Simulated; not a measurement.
# HfC5: from a guess to a relaxed structure, part 2 of 3

Where does this trial cell of HfC5 go when cell and atoms are let free?

DFT PBE, scalar-relativistic, plane waves, PAW. Earlier steps stand in the parts before.

## (4) Another rough relaxation

The end of the coarse run is made exact in the group found at a tolerance of 0.06 Å and reduced to its primitive cell.

Input file input.yaml:

```yaml
crystal:
  lattice:
    - [0.0, 2.991487439, 2.991487439]
    - [2.991487439, 0.0, 2.991487439]
    - [2.991487439, 2.991487439, 0.0]
  atoms:
    - { symbol: Hf, position: [0.0, 0.0, 0.0] }
    - { symbol: C, position: [0.25, 0.25, 0.25] }
    - { symbol: C, position: [0.5916147324, 0.5916147324, 0.5916147324] }
    - { symbol: C, position: [0.2251558028, 0.5916147324, 0.5916147324] }
    - { symbol: C, position: [0.5916147324, 0.5916147324, 0.2251558028] }
    - { symbol: C, position: [0.5916147324, 0.2251558028, 0.5916147324] }
basis:
  ecutwfc: 420
kpoints:
  mp_grid: { grid: [6, 6, 6] }
hamiltonian:
  xc: pbe
scf:
  occupations: { method: gaussian, width: 0.1 }
  lower_state_search: "off"
output:
  forces: true
  stress: true
  eigenvalues: true
relax:
  adjacent_minimum: "off"
  f_tol: 0.04
  max_steps: 70
  cell: { stress_tol: 0.4 }
```

On the command line:

```bash
$ dft run input.yaml --threads 1 --pin off --max-ram 2560MiB --backend cpu --events-out ev --progress --plain --runs-dir out
```

The program printed, cut to the lines that bear on the results:

```text
[...]
relax step   4: F+E_penalty+E_count = -16963.48169815 eV  Δ(F+E_penalty+E_count) = -5.959e-4 eV  max|allowed force component| = 1.307e-3 eV/Å  Δτ_max = 0.0000 Å  P = +0.030 GPa  Ω = 53.688 Å³  stress off target by 3.01e-2 GPa  SCF on the basis re-selected at this cell (its energy is not [...]
SCF converged after 6 iterations
Free energy (F): -16963.481698 eV
[...]
E sigma→0 (E₀):  -16963.471472 eV
[...]
  atoms:
    - { symbol: Hf, position: [3.6242912417106276e-20, -3.9263155118531814e-20, -9.060728104276695e-21] }
    - { symbol: C, position: [0.25, 0.25, 0.25] }
    - { symbol: C, position: [0.5919797327427105, 0.5919797327427105, 0.5919797327427105] }
    - { symbol: C, position: [0.22406080177186805, 0.5919797327427105, 0.5919797327427105] }
    - { symbol: C, position: [0.5919797327427105, 0.5919797327427105, 0.22406080177186805] }
    - { symbol: C, position: [0.5919797327427105, 0.22406080177186805, 0.5919797327427105] }
```

Wall time 11 s (1 thread of AMD EPYC 7R43 (Zen 3), shared host); peak memory 0.41 GiB.

(Part 2 of 3 ends here.)
